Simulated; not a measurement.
# WSe2 (bilayer, stacking A'B type, one sheet): optical response by level

How does WSe2 (bilayer, stacking A'B type, one sheet) absorb light if electrons and holes don't interact? The runs, in order: HSE06 for the gap; optics with PBE on 6×6×1; optics with r2SCAN on 6×6×1; optics with PBE and scissors to the HSE06 gap on 6×6×1; optics with PBE with spin-orbit coupling on 6×6×1.

Computed with an electronic-structure code (plane waves, PAW; no local fields, no excitons, unless a step's input says otherwise).

### 1 The system as given

It takes space group P-3m1 (No. 164, trigonal). The conventional cell has a = 3.301 Å, b = 3.301 Å, c = 44.816 Å, α = 90.00°, β = 90.00°, γ = 120.00°. W (site symmetry 3m) has 6 Se at 2.53 Å as nearest neighbours. Around Se (site symmetry 3m) lie 3 W at 2.53 Å.

Structure file:

```
W Se
1.0
     3.30089    0.00000    0.00000
    -1.65044    2.85865    0.00000
     0.00000    0.00000   44.81555
W Se
2 4
Direct
  0.33333 0.66667 0.23782
  0.33333 0.66667 0.38696
  0.66667 0.33333 0.27495
  0.66667 0.33333 0.20068
  0.00000 0.00000 0.42410
  0.00000 0.00000 0.34983
```

The cell was relaxed beforehand with r2SCAN+rVV10; those runs aren't shown. No spin polarisation is used; should the compound be magnetic, its bands and low-energy spectrum would differ. The cell holds one sheet and vacuum, and is periodic in the plane alone; ε, where given, is a mean over the whole height of the cell, so ε₂ and ε₁ − 1 scale inversely with that height and aren't the sheet's own values. Spin-orbit coupling, which matters for W, is in the runs so named alone.

### 2 The gap to aim at

input.yaml

```yaml
crystal:
  lattice:
    - [3.3008863367, 0.0, 0.0]
    - [-1.6504431684, 2.8586514226, 0.0]
    - [0.0, 0.0, 44.8155508752]
  atoms:
    - { symbol: W, position: [0.3333333333, 0.6666666667, 0.2378195462] }
    - { symbol: Se, position: [0.6666666667, 0.3333333333, 0.2749537597] }
    - { symbol: Se, position: [0.6666666667, 0.3333333333, 0.2006836108] }
    - { symbol: W, position: [0.3333333333, 0.6666666667, 0.3869635805] }
    - { symbol: Se, position: [0.0, 0.0, 0.4240995159] }
    - { symbol: Se, position: [0.0, 0.0, 0.349829367] }
  periodic: [true, true, false]
kpoints:
  mp_grid: { grid: [6, 6, 1] }
  band_path:
    path:
      - [0.0, 0.0, 0.0]
      - [0.5, 0.0, 0.0]
      - [0.3333333333, 0.3333333333, 0.0]
      - [0.179687, 0.182292, 0.0]
    npoints: 1
hamiltonian:
  xc: hse06
scf:
  occupations: { method: fixed }
  n_extra_bands: 5
output:
  forces: true
  stress: true
  eigenvalues: true
  write_density: true
  write_potential: true
  elf: true
  volumetric_format: npy
```

The run is started by

```sh
> dft run input.yaml --threads 4 --pin off --max-ram 5529MiB --backend cpu --events-out ev --progress --plain --runs-dir out
```

After this run come: Optics, PBE; Optics, r2SCAN; Optics, PBE with a scissors shift; Optics, PBE with spin-orbit coupling.

Before running them: what should the planned runs give, taken together? Wanted: ε∞, PBE; ε∞, r2SCAN; ε∞, PBE with spin-orbit coupling; tallest peak of ε₂, PBE; tallest peak of ε₂, r2SCAN; tallest peak of ε₂, PBE with spin-orbit coupling; HSE06 direct gap.

As calculated:

| quantity | value |
| --- | --- |
| ε∞, PBE | 5.26 (xx, yy), 3.41 (zz) |
| ε∞, r2SCAN | 4.88 (xx, yy), 3.20 (zz) |
| ε∞, PBE + 0.46 eV scissors | 4.77 (xx, yy), 3.24 (zz) |
| ε∞, PBE with spin-orbit coupling | 5.17 (xx, yy), 3.26 (zz) |
| tallest peak of ε₂, PBE | 6.8 at 2.80 eV |
| tallest peak of ε₂, r2SCAN | 6.8 at 3.05 eV |
| tallest peak of ε₂, PBE + 0.46 eV scissors | 6.8 at 3.25 eV |
| tallest peak of ε₂, PBE with spin-orbit coupling | 6.8 at 2.95 eV (complete to 8.4 eV) |
| HSE06 direct gap | 2.04 eV |

PBE + 0.46 eV scissors has the widest direct gap (2.04 eV) and PBE with spin-orbit coupling the narrowest (1.29 eV); ε∞ is 4.77 and 5.17 (in the plane). Spin-orbit coupling moves the direct gap by -0.29 eV; ε∞ doesn't compare between these two runs, as the bands summed differ. A sheet's ε refers to the whole height of the cell: in the plane ε − 1 falls as one over that height. Local fields and excitons are left out: both change ε∞, and without excitons the onset lacks its lines.

Time and hardware: 5 timed runs behind this (inputs of 6 atoms) took 43 s to 4.3 min of wall time each (median 89 s), on 4 threads of Arm Neoverse V2. Among them: HSE06 single point, 3.6 min. The hosts were shared, and the program was a development build.
